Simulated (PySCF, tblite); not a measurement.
# C₅H₁₁BO₂: Lewis adducts, NMR shifts, part 3 of 4

tblite 0.8.0 and PySCF 2.14.0. Atoms count from 0. Earlier steps stand in the parts before.

## 17. Geometry optimisation with GFN2-xTB

This step treats C₅H₁₁BBrO₂−, `C=CC[B-](Br)(OC)OC`.

Job settings and geometry (Å):

```
{"job": {"kind": "relax", "xc": "GFN2-xTB", "basis": "xTB"}, "charge": -1, "multiplicity": 1}
C     -2.063200    -2.260900     0.931000
C     -1.665600    -1.376300    -0.007400
C     -0.209000    -1.111700    -0.314500
B      0.183700     0.435400    -0.230200
O     -0.790100     1.362600    -0.189800
C     -0.491300     2.736600    -0.148200
O      1.482800     0.855000    -0.178000
C      2.593700    -0.011800    -0.147400
H     -1.368800    -2.861200     1.525300
H     -3.153800    -2.398900     1.143600
H     -2.405400    -0.804900    -0.546600
H     -0.040900    -1.392800    -1.373700
H      0.434400    -1.737600     0.298900
H     -1.418600     3.295400    -0.174900
H      0.139100     3.068200    -0.989200
H      0.049700     2.989600     0.811000
H      2.615600    -0.611800     0.777600
H      3.494800     0.572700    -0.206900
H      2.571900    -0.705500    -1.004100
Br     0.304000     1.040900    -2.249000
```

What it wrote:

```text
step      E/eV     max force
  0    -815.67501    6.490
  1    -816.85697    4.002
  2    -817.57010    1.530
  3    -817.75825    1.836
  4    -817.86617    0.875
  5    -817.92890    0.444
  6    -817.96879    0.487
  7    -817.99194    0.327
  8    -818.01043    0.232
  9    -818.02031    0.204
 10    -818.02706    0.175
 11    -818.03160    0.148
 12    -818.03522    0.129
 13    -818.03835    0.156
 14    -818.04153    0.160
 15    -818.04455    0.126
 16    -818.04717    0.140
 17    -818.04938    0.136
 18    -818.05154    0.107
 19    -818.05387    0.110
 20    -818.05629    0.128
 21    -818.05876    0.134
 22    -818.06143    0.147
 23    -818.06441    0.130
 24    -818.06743    0.137
 25    -818.06982    0.094
 26    -818.07147    0.093
 27    -818.07301    0.104
 28    -818.07488    0.122
 29    -818.07684    0.122
 30    -818.07846    0.083
 31    -818.07972    0.093
 32    -818.08096    0.101
 33    -818.08244    0.099
 34    -818.08423    0.094
 35    -818.08612    0.097
 36    -818.08800    0.106
 37    -818.09002    0.098
 38    -818.09215    0.116
 39    -818.09415    0.095
 40    -818.09611    0.109
 41    -818.09826    0.131
 42    -818.10068    0.129
 43    -818.10311    0.113
 44    -818.10513    0.086
 45    -818.10668    0.086
 46    -818.10823    0.123
 47    -818.11002    0.137
 48    -818.11306    0.130
 49    -818.11922    0.169
 50    -818.12135    0.162
 51    -818.12504    0.113
 52    -818.12706    0.096
 53    -818.12831    0.146
 54    -818.12952    0.083
 55    -818.13052    0.079
 56    -818.13288    0.069
 57    -818.13374    0.063
 58    -818.13461    0.069
 59    -818.13544    0.066
 60    -818.13643    0.060
 61    -818.13715    0.058
 62    -818.13759    0.053
 63    -818.13793    0.044
 64    -818.13833    0.048
 65    -818.13882    0.055
 66    -818.13932    0.059
 67    -818.13986    0.064
 68    -818.14052    0.056
 69    -818.14143    0.073
 70    -818.14222    0.072
 71    -818.14285    0.055
 72    -818.14329    0.054
 73    -818.14381    0.054
 74    -818.14446    0.065
 75    -818.14516    0.063
 76    -818.14570    0.054
 77    -818.14608    0.045
 78    -818.14640    0.044
 79    -818.14677    0.043
 80    -818.14709    0.034
 81    -818.14736    0.029
 82    -818.14761    0.032
 83    -818.14787    0.033
 84    -818.14814    0.035
 85    -818.14839    0.029
 86    -818.14861    0.026
 87    -818.14879    0.032
 88    -818.14897    0.030
 89    -818.14921    0.035
 90    -818.14956    0.043
 91    -818.15005    0.047
 92    -818.15061    0.051
 93    -818.15124    0.056
 94    -818.15193    0.067
 95    -818.15278    0.078
 96    -818.15368    0.077
 97    -818.15453    0.058
 98    -818.15521    0.061
 99    -818.15591    0.059
100    -818.15662    0.081
101    -818.15745    0.086
102    -818.15819    0.057
103    -818.15883    0.058
104    -818.15936    0.063
105    -818.16028    0.070
106    -818.16132    0.101
107    -818.16237    0.097
108    -818.16329    0.093
109    -818.16416    0.075
110    -818.16519    0.090
111    -818.16646    0.071
112    -818.16779    0.072
113    -818.16881    0.088
114    -818.16993    0.081
115    -818.17103    0.080
116    -818.17201    0.071
117    -818.17283    0.057
118    -818.17359    0.065
119    -818.17425    0.050
120    -818.17474    0.074
121    -818.17531    0.063
122    -818.17608    0.062
123    -818.17688    0.058
124    -818.17768    0.062
125    -818.17847    0.063
126    -818.17923    0.064
127    -818.18000    0.064
128    -818.18070    0.065
129    -818.18155    0.075
130    -818.18248    0.073
131    -818.18360    0.081
132    -818.18412    0.065
133    -818.18476    0.052
134    -818.18518    0.055
135    -818.18557    0.049
136    -818.18591    0.061
137    -818.18626    0.044
138    -818.18660    0.055
139    -818.18687    0.050
140    -818.18710    0.037
141    -818.18727    0.030
142    -818.18739    0.024
143    -818.18749    0.029
144    -818.18761    0.032
145    -818.18774    0.030
146    -818.18787    0.027
147    -818.18800    0.030
148    -818.18815    0.031
149    -818.18837    0.043
150    -818.18867    0.049
151    -818.18908    0.070
152    -818.18958    0.079
153    -818.19012    0.063
154    -818.19057    0.046
155    -818.19092    0.044
156    -818.19120    0.052
157    -818.19150    0.048
158    -818.19177    0.047
159    -818.19194    0.045
160    -818.19207    0.027
161    -818.19217    0.017
162    -818.19221    0.017
163    -818.19231    0.018
164    -818.19239    0.022
165    -818.19250    0.020
166    -818.19260    0.020
167    -818.19271    0.022
168    -818.19280    0.023
169    -818.19287    0.019
170    -818.19291    0.012
171    -818.19294    0.016
172    -818.19295    0.011
173    -818.19297    0.008
```

The steps of the relaxation: (not every step is listed)

```tsv
step	energy from step 0 (eV)	largest force (eV/Å)
0	0.0000	6.4902
1	-1.1820	4.0020
2	-1.8951	1.5298
3	-2.0832	1.8359
4	-2.1912	0.8748
5	-2.2539	0.4438
6	-2.2938	0.4873
7	-2.3169	0.3270
8	-2.3354	0.2323
24	-2.3924	0.1367
40	-2.4211	0.1085
56	-2.4579	0.0692
72	-2.4683	0.0543
88	-2.4740	0.0300
104	-2.4843	0.0625
120	-2.4997	0.0742
136	-2.5109	0.0610
152	-2.5146	0.0794
168	-2.5178	0.0232
169	-2.5179	0.0187
170	-2.5179	0.0121
171	-2.5179	0.0157
172	-2.5179	0.0107
173	-2.5180	0.0081
```

Distances of close pairs at the start and the end, largest changes first:

```tsv
bond	before (Å)	after (Å)	change (Å)
B3–O6	1.366	1.446	+0.080
B3–O4	1.345	1.424	+0.078
B3–Br19	2.111	2.170	+0.059
C2–B3	1.598	1.656	+0.057
C0–H9	1.120	1.080	-0.040
C1–C2	1.512	1.479	-0.033
C5–H15	1.130	1.098	-0.032
C0–C1	1.350	1.323	-0.026
```

The next job starts from the end point, and lists it.

## 18. Harmonic vibrations with GFN2-xTB

Job settings and geometry (Å):

```
{"job": {"kind": "ir", "xc": "GFN2-xTB", "basis": "xTB"}, "charge": -1, "multiplicity": 1}
C     -2.363257    -1.834058     0.734198
C     -1.508978    -1.529173    -0.229577
C     -0.077249    -1.207861    -0.042784
B      0.247335     0.386713    -0.347184
O     -0.737716     1.231662     0.238090
C     -0.533493     2.607755     0.199410
O      1.591141     0.826306    -0.045010
C      2.674525     0.070963    -0.459548
H     -2.056193    -1.891045     1.767300
H     -3.409179    -2.018135     0.540121
H     -1.864035    -1.469106    -1.252515
H      0.522767    -1.828543    -0.718186
H      0.227960    -1.432217     0.984613
H     -1.392299     3.089439     0.678677
H     -0.455856     2.970863    -0.835595
H      0.384344     2.892931     0.729600
H      2.729443    -0.895353     0.065890
H      3.585729     0.638657    -0.241353
H      2.639805    -0.130029    -1.540408
Br     0.058097     0.603181    -2.498357
```

What it wrote:

```text
mode    cm-1     km/mol
  1      49.1      0.61
  2      72.4      0.10
  3      88.0      3.24
  4     100.4      5.40
  5     127.9      1.27
  6     141.5      0.80
  7     149.4      1.77
  8     180.8      0.68
  9     191.4      0.33
 10     224.1      3.72
 11     258.8      1.04
 12     268.3      3.16
 13     392.7      7.64
 14     412.1      5.17
 15     459.2     83.38
 16     485.5      4.12
 17     605.5     58.43
 18     703.6     67.05
 19     837.9     50.93
 20     847.7     83.14
 21     913.0    247.04
 22     970.0     61.91
 23     987.2    129.01
 24    1019.6      4.53
 25    1084.1     30.59
 26    1099.9    244.20
 27    1116.3    116.69
 28    1146.2      1.00
 29    1148.7      6.21
 30    1169.7      3.44
 31    1178.7     47.86
 32    1199.5     71.68
 33    1223.6     18.47
 34    1307.3      1.70
 35    1414.4      3.42
 36    1424.6     15.86
 37    1427.3     18.15
 38    1487.4      4.93
 39    1488.7      2.50
 40    1499.5      3.04
 41    1504.2      0.15
 42    1508.0      0.80
 43    1706.9     61.51
 44    2834.2     95.37
 45    2861.2     63.06
 46    2869.5     52.02
 47    2891.4     68.14
 48    2912.6    119.89
 49    2925.7    120.02
 50    2928.2     83.10
 51    2935.6     58.58
 52    3033.2     50.85
 53    3065.9     67.42
 54    3082.6    123.56
ZPE 406.499  H(298)-E 441.737  G(298)-E 305.664 kJ/mol  S 456.39 J/(mol K)
```

The strongest bands and the atoms that carry them (share of the mass-weighted mode):

```tsv
cm⁻¹	km/mol	atoms
913	247.0	B3 65 %
987	129.0	B3 59 %, C2 14 %
1100	244.2	O4 42 %, C5 33 %
1116	116.7	O6 44 %, C7 38 %
2834	95.4	H16 78 %, H18 13 %
2913	119.9	H11 84 %
2926	120.0	H17 82 %
3083	123.6	H8 68 %, H9 20 %
```

## 19. Relaxing the molecule at PBE0-D3(BJ)/ma-def2-SVP

This step treats C₅H₁₁BBrO₂−, `C=CC[B-](Br)(OC)OC`.

Settings changed since step 18:

```diff
@@ -1,2 +1,2 @@
-{"job": {"kind": "ir", "xc": "GFN2-xTB", "basis": "xTB"}, "charge": -1, "multiplicity": 1}
+{"job": {"xc": "PBE0", "basis": "ma-def2-SVP", "d3": "d3bj", "grid": 1, "kind": "geom"}, "charge": -1, "multiplicity": 1}
 C     -2.363257    -1.834058     0.734198
```

What it wrote:

```text
step   0  E = -2945.47366564  max force = 0.016090
step   1  E = -2945.47940540  max force = 0.010906
step   2  E = -2945.48025728  max force = 0.003934
step   3  E = -2945.48095364  max force = 0.002373
step   4  E = -2945.48139058  max force = 0.002270
step   5  E = -2945.48150226  max force = 0.003367
step   6  E = -2945.48158635  max force = 0.001078
step   7  E = -2945.48161529  max force = 0.000986
step   8  E = -2945.48162135  max force = 0.000453
step   9  E = -2945.48162793  max force = 0.000284
optimisation converged
```

Wall time 5.4 min (1 thread of Arm Neoverse V1, shared host); peak memory 1.2 GiB.

Relaxation path:

```tsv
step	energy from step 0 (eV)	largest force component (eV/Å)
0	0.0000	0.8274
1	-0.1562	0.5608
2	-0.1794	0.2023
3	-0.1983	0.1220
4	-0.2102	0.1167
5	-0.2132	0.1731
6	-0.2155	0.0554
7	-0.2163	0.0507
8	-0.2165	0.0233
9	-0.2167	0.0146
```

Distances of close pairs at the start and the end, largest changes first:

```tsv
bond	before (Å)	after (Å)	change (Å)
B3–Br19	2.170	2.976	+0.806
B3–O6	1.446	1.378	-0.068
C2–B3	1.656	1.595	-0.061
B3–O4	1.424	1.368	-0.055
C0–H8	1.079	1.097	+0.017
C0–C1	1.323	1.339	+0.016
C0–H9	1.080	1.094	+0.015
C1–H10	1.084	1.098	+0.013
```

The next job starts from the end point, and lists it.

```tsv
at the end point	value
point group (found at 0.08 Å tolerance)	C1
rotational constants (GHz, main isotopes)	1.027, 0.745, 0.623
```

## 20. Single point (C₅H₁₁BBrO₂−, C=CCB(OC)OC.[Br-]): wB97X-D3(BJ)/ma-def2-SVP

Geometry: PBE0-D3(BJ)/ma-def2-SVP.

Job settings and geometry (Å):

```
{"job": {"kind": "sp", "xc": "wB97X", "basis": "ma-def2-SVP", "d3": "d3bj", "grid": 2}, "charge": -1, "multiplicity": 1}
C     -2.376524    -1.951828     0.803050
C     -1.556243    -1.390096    -0.093879
C     -0.103707    -1.126821     0.080334
B      0.285487     0.416133    -0.022503
O     -0.657893     1.351790     0.304361
C     -0.404408     2.702527     0.038983
O      1.595824     0.841239    -0.064439
C      2.607906     0.044096    -0.601112
H     -2.014724    -2.278469     1.785402
H     -3.442311    -2.088966     0.595514
H     -1.955702    -1.060110    -1.061730
H      0.452186    -1.641369    -0.722041
H      0.259100    -1.525067     1.048089
H     -1.290502     3.283949     0.340584
H     -0.223410     2.849862    -1.040094
H      0.473121     3.075044     0.596762
H      2.744781    -0.895268    -0.031790
H      3.553775     0.607969    -0.557457
H      2.383173    -0.198564    -1.655523
Br    -0.030643     0.472014    -2.981064
```

What it wrote:

```text
coarse grid: 75968 points
cycle   1  E = -2946.1190809538  dE = -8.861e-02  |g| = 8.073e-01  |ddm| = 5.515e+00
cycle   2  E = -2946.1661587332  dE = -4.708e-02  |g| = 7.926e-01  |ddm| = 3.162e+00
cycle   3  E = -2946.2766199577  dE = -1.105e-01  |g| = 7.089e-02  |ddm| = 1.490e+00
cycle   4  E = -2946.2778896837  dE = -1.270e-03  |g| = 2.795e-02  |ddm| = 2.251e-01
cycle   5  E = -2946.2780664018  dE = -1.767e-04  |g| = 9.996e-03  |ddm| = 6.632e-02
cycle   6  E = -2946.2780830386  dE = -1.664e-05  |g| = 1.192e-03  |ddm| = 2.805e-02
cycle   7  E = -2946.2780839844  dE = -9.457e-07  |g| = 7.925e-04  |ddm| = 1.082e-02
final grid: 161832 points
cycle   8  E = -2946.2780541473  dE = -8.000e-08  |g| = 7.670e-04  |ddm| = 3.943e-03
cycle   9  E = -2946.2780541398  dE =  7.469e-09  |g| = 8.482e-04  |ddm| = 2.109e-03
cycle  10  E = -2946.2780542794  dE = -1.396e-07  |g| = 4.790e-05  |ddm| = 1.003e-03
cycle  11  E = -2946.2780542805  dE = -1.074e-09  |g| = 2.601e-05  |ddm| = 2.379e-04
converged SCF energy = -2946.2780542805
```

It took 25 s on 1 thread of Arm Neoverse V1, shared host; peak memory 1.4 GiB.

## 21. Single point (C5H11BBrO2−, C=CCB(OC)OC.[Br-]): wB97X-D3(BJ)/ma-def2-SVP in dichloromethane

Geometry: PBE0-D3(BJ)/ma-def2-SVP.

Settings changed since step 20:

```diff
@@ -1,2 +1,2 @@
-{"job": {"kind": "sp", "xc": "wB97X", "basis": "ma-def2-SVP", "d3": "d3bj", "grid": 2}, "charge": -1, "multiplicity": 1}
+{"job": {"kind": "sp", "xc": "wB97X", "basis": "ma-def2-SVP", "d3": "d3bj", "grid": 2, "solvent": "dichloromethane"}, "charge": -1, "multiplicity": 1}
 C     -2.376524    -1.951828     0.803050
```

What it wrote:

```text
final grid: 161832 points
cycle   1  E = -2946.3589156970  dE = -3.386e-03  |g| = 3.073e-02  |ddm| = 1.039e+00
cycle   2  E = -2946.3592498288  dE = -3.341e-04  |g| = 2.057e-02  |ddm| = 2.505e-01
cycle   3  E = -2946.3593605168  dE = -1.107e-04  |g| = 6.248e-03  |ddm| = 4.917e-02
cycle   4  E = -2946.3593823985  dE = -2.188e-05  |g| = 2.180e-03  |ddm| = 4.439e-02
cycle   5  E = -2946.3593851147  dE = -2.716e-06  |g| = 8.524e-04  |ddm| = 1.474e-02
cycle   6  E = -2946.3593854018  dE = -2.871e-07  |g| = 2.905e-04  |ddm| = 3.154e-03
cycle   7  E = -2946.3593854454  dE = -4.355e-08  |g| = 1.124e-04  |ddm| = 1.579e-03
cycle   8  E = -2946.3593854514  dE = -6.086e-09  |g| = 2.787e-05  |ddm| = 6.361e-04
converged SCF energy = -2946.3593854514
```

Run time: 24 s. Hardware: 1 thread of Arm Neoverse V1, shared host; peak memory 1.5 GiB.

## 22. Lewis adducts: wB97X-D3(BJ)/ma-def2-SVP

This step combines the energies above: geometries from PBE0-D3(BJ)/ma-def2-SVP, zero-point and thermal terms from GFN2-xTB.

Job settings and geometry (Å):

```
{"job": {"kind": "la", "atoms": [3], "partners": ["H-", "F-", "Br-"], "geom": {"xc": "PBE0", "basis": "ma-def2-SVP", "d3": "d3bj", "grid": 1}, "level": {"xc": "wB97X", "basis": "ma-def2-SVP", "d3": "d3bj", "solvents": ["dichloromethane"]}}, "charge": 0, "multiplicity": 1}
C     -2.079459    -2.254792     0.936269
C     -1.654886    -1.384942     0.015661
C     -0.226427    -1.104073    -0.317706
B      0.186223     0.420825    -0.209570
O     -0.786874     1.366399    -0.201133
C     -0.480329     2.738333    -0.139441
O      1.482341     0.849137    -0.167031
C      2.582257    -0.020862    -0.152470
H     -1.377855    -2.854352     1.526518
H     -3.144467    -2.396226     1.138249
H     -2.398517    -0.800929    -0.539685
H     -0.032404    -1.386069    -1.373529
H      0.445562    -1.739992     0.282258
H     -1.425999     3.297322    -0.166060
H      0.146550     3.051281    -0.989708
H      0.056074     2.987683     0.789991
H      2.614425    -0.617981     0.774576
H      3.498337     0.584149    -0.203364
H      2.573975    -0.711333    -1.012513
```

Output (the driver's rows laid out field by field):

```text
Lewis adducts, wB97X-D3(BJ)/ma-def2-SVP // PBE0-D3(BJ)/ma-def2-SVP

row 1
  formula                 C5H12BO2
  charge                  -1
  multiplicity            1
  smiles                  C=CC[BH-](OC)OC
  kept                    yes
  pieces                  1
  point_group             C1
  partner                 H-
  start_atom              3
  bound_to                3 B 1.268
  nearest                 3 B 1.268
  parent_bonds_kept       yes
  electronic              190.64
  enthalpy                181.61
  free_energy             148.43
  solution                dichloromethane 71.11
  partner_charge          -0.153

row 2
  formula                 C5H11BFO2
  charge                  -1
  multiplicity            1
  smiles                  C=CC[B-](F)(OC)OC
  kept                    yes
  pieces                  1
  point_group             C1
  partner                 F-
  start_atom              3
  bound_to                3 B 1.448
  nearest                 3 B 1.448
  parent_bonds_kept       yes
  electronic              220.44
  enthalpy                223.86
  free_energy             185.22
  solution                dichloromethane 74.67
  partner_charge          -0.479

row 3
  formula                 C5H11BBrO2
  charge                  -1
  multiplicity            1
  smiles                  C=CCB(OC)OC.[Br-]
  kept                    no
  pieces                  2
  point_group             C1
  partner                 Br-
  start_atom              3
  nearest                 18 H 2.834
  parent_bonds_kept       yes
  faults                  thermal_terms_from_another_structure
  electronic              52.2
  enthalpy                55.5
  free_energy             17.01
  solution                dichloromethane 3.0
  partner_charge          -0.859
```

It took 16 min on 1 thread of Arm Neoverse V1, shared host; peak memory 0.32 GiB.

Some single points behind these values are not shown above.

Energy given off on binding (kJ/mol, gas phase, 298 K for the thermal columns):

```tsv
partner	nearest atom	electronic	enthalpy	free energy
H-	B3, 1.27 Å	190.6	181.6	148.4
F-	B3, 1.45 Å	220.4	223.9	185.2
Br-	H18, 2.83 Å	52.2	55.5	17.0
```

Enthalpies in a continuum (kJ/mol, same sign): dichloromethane: H- 71.1, F- 74.7, Br- 3.0.

The driver flags rows whose values are rough: thermal terms taken from another structure (Br-).

## 23. NMR shifts: GIAO PBE0/pcSseg-1

Settings changed since step 22:

```diff
@@ -1,2 +1,2 @@
-{"job": {"kind": "la", "atoms": [3], "partners": ["H-", "F-", "Br-"], "geom": {"xc": "PBE0", "basis": "ma-def2-SVP", "d3": "d3bj", "grid": 1}, "level": {"xc": "wB97X", "basis": "ma-def2-SVP", "d3": "d3bj", "solvents": ["dichloromethane"]}}, "charge": 0, "multiplicity": 1}
+{"job": {"kind": "nmr", "xc": "PBE0", "basis": "pcSseg-1", "pop": false}, "charge": 0, "multiplicity": 1}
 C     -2.079459    -2.254792     0.936269
```

Level: GIAO PBE0/pcSseg-1 NMR shielding, non-relativistic, gas phase.

What it wrote:

```text
coarse grid: 15512 points
cycle   1  E = -371.8485989201  dE =  8.694e-01  |g| = 7.873e-01  |ddm| = 3.643e+00
cycle   2  E = -371.7475048579  dE =  1.011e-01  |g| = 1.100e+00  |ddm| = 1.333e+00
cycle   3  E = -371.9675401649  dE = -2.200e-01  |g| = 9.607e-02  |ddm| = 8.156e-01
cycle   4  E = -371.9692191179  dE = -1.679e-03  |g| = 3.402e-02  |ddm| = 8.515e-02
cycle   5  E = -371.9694912761  dE = -2.722e-04  |g| = 6.708e-03  |ddm| = 2.804e-02
cycle   6  E = -371.9694973207  dE = -6.045e-06  |g| = 3.813e-03  |ddm| = 6.244e-03
cycle   7  E = -371.9694998802  dE = -2.559e-06  |g| = 4.536e-04  |ddm| = 2.433e-03
final grid: 148760 points
cycle   8  E = -372.0365319149  dE = -3.848e-05  |g| = 1.289e-02  |ddm| = 2.579e-02
cycle   9  E = -372.0365068466  dE =  2.507e-05  |g| = 1.765e-02  |ddm| = 1.798e-02
cycle  10  E = -372.0365646155  dE = -5.777e-05  |g| = 1.583e-03  |ddm| = 1.049e-02
cycle  11  E = -372.0365651583  dE = -5.429e-07  |g| = 1.657e-04  |ddm| = 1.210e-03
cycle  12  E = -372.0365651598  dE = -1.458e-09  |g| = 1.500e-04  |ddm| = 2.542e-04
cycle  13  E = -372.0365651653  dE = -5.481e-09  |g| = 2.569e-05  |ddm| = 1.307e-04
cycle  14  E = -372.0365651654  dE = -1.537e-10  |g| = 5.036e-06  |ddm| = 2.405e-05
converged SCF energy = -372.0365651654

GIAO shielding tensors (ppm)
atom      isotropic    diamagn.    paramagn.     s11        s22        s33       span
  0 C       65.048     254.067    -189.019    -46.713     90.587    151.269    197.982
  1 C       38.387     255.452    -217.064    -86.887     41.370    160.679    247.566
  2 C      161.751     256.491     -94.741    148.840    153.745    182.667     33.827
  3 B       71.263     198.529    -127.266     57.311     69.548     86.931     29.620
  4 O      229.481     397.906    -168.425    100.963    249.362    338.118    237.155
  5 C      132.517     241.814    -109.297    106.556    110.731    180.263     73.706
  6 O      227.696     397.289    -169.593     69.044    275.114    338.929    269.886
  7 C      131.274     244.014    -112.739    106.266    107.979    179.579     73.313
  8 H       26.193      31.418      -5.225     23.024     25.328     30.226      7.202
  9 H       26.220      28.330      -2.110     23.261     25.027     30.374      7.113
 10 H       25.038      31.865      -6.827     23.080     23.263     28.772      5.692
 11 H       29.662      32.410      -2.748     25.668     28.753     34.567      8.899
 12 H       29.700      35.390      -5.690     25.455     31.233     32.412      6.958
 13 H       27.785      27.720       0.064     23.479     26.104     33.772     10.293
 14 H       27.698      28.665      -0.966     23.820     25.742     33.534      9.714
 15 H       27.731      29.075      -1.344     23.843     25.707     33.643      9.800
 16 H       27.697      30.271      -2.574     23.857     25.813     33.421      9.564
 17 H       27.575      27.744      -0.169     23.439     25.833     33.453     10.014
 18 H       27.862      29.849      -1.987     24.188     26.124     33.275      9.087
```

Wall time 23 s (1 thread of Arm Neoverse V1, shared host); peak memory 1 GiB.

No reference compound was run at this level, so shieldings alone are listed. Atoms listed in one row are averaged.

```tsv
atoms	environment	σ (ppm)
C1	alkene CH	38.4
C0	terminal =CH2 carbon	65.0
C5, C7	methyl carbon bonded to O	131.9
C2	allylic sp3 CH2 bonded to B	161.8
H10	hydrogen on an alkene CH	25.04
H8	hydrogen on a terminal =CH2 carbon	26.19
H9	hydrogen on a terminal =CH2 carbon	26.22
H13, H14, H15, H16, H17, H18	hydrogen on a methyl carbon bonded to O	27.72
H11, H12	hydrogen on an allylic sp3 CH2 bonded to B	29.68
B3	boron bonded to C, 2 O	71.3
O4, O6	oxygen bonded to C, B	228.6
```

(Continued in part 4 of 4.)
